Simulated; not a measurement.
Task: energies of removing a hydrogen of C3H6S2, SMILES C1CSCS1, with the program's Python interface. Give the script and its output. Use (for the species named): Hartree-Fock, cc-pVDZ basis, multiplicity 1.

Input file `c3h6s2.xyz`:
```text
11

C    -0.66270    0.99170   -0.19840
C    -1.12940   -0.41190    0.12900
S     0.21770   -1.24360    1.00840
C     1.57470   -0.50940    0.06090
S     0.97390    0.85810   -0.96220
H    -0.59030    1.61140    0.70220
H    -1.35490    1.48410   -0.88780
H    -2.02510   -0.39070    0.75700
H    -1.37040   -0.97710   -0.77810
H     2.34000   -0.14240    0.75010
H     2.02660   -1.27020   -0.58110
```

`bde_c3h6s2.py`:
```python
"""Cost of removing each kind of hydrogen from C3H6S2, fragments frozen."""

import dft as az


def energy(molecule, charge=0, unpaired=0):
    calc = molecule.calculation().basis(gaussian="cc-pVDZ").functional("hf")
    if charge:
        calc = calc.charge(charge)
    if unpaired:
        calc = calc.spin("collinear", total=unpaired)
    return calc.run(threads=1).report["free_energy_ev"]

def without(molecule, index):
    rest = az.Crystal.molecule()
    for i, site in enumerate(molecule.cartesian_sites):
        if i != index:
            rest = rest.atom(site.symbol, site.position_ang)
    return rest


def main() -> None:
    system = az.Crystal.molecule_from_extxyz("c3h6s2.xyz")

    whole = energy(system, 0)
    hydrogen = energy(az.Crystal.molecule().atom("H", (0, 0, 0)), 0, 1)
    print(f"E(molecule) = {whole:.5f} eV, E(H) = {hydrogen:.5f} eV")
    for index in [8, 10]:
        radical = energy(without(system, index), 0, 1)
        print(f"H{index}: homolysis {23.060548 * (radical + hydrogen - whole):.1f} kcal/mol")


if __name__ == "__main__":
    main()
```

```console
$ python bde_c3h6s2.py
E(molecule) = -24821.03477 eV, E(H) = -13.58606 eV
H8: homolysis 83.4 kcal/mol
H10: homolysis 80.2 kcal/mol
```

Total energies depend on the basis set; only differences at equal settings carry meaning. The geometry is a force-field or estimated start, not a minimum of this method, and the basis set is short of its limit. All parts are taken at fixed geometry, without zero-point energy. Hartree-Fock leaves correlation out, so bond, atomisation and ionisation energies come out well too low. Finished in 6.7 s on 1 thread of Arm Neoverse V2 (shared host), peak memory 0.3 GiB.
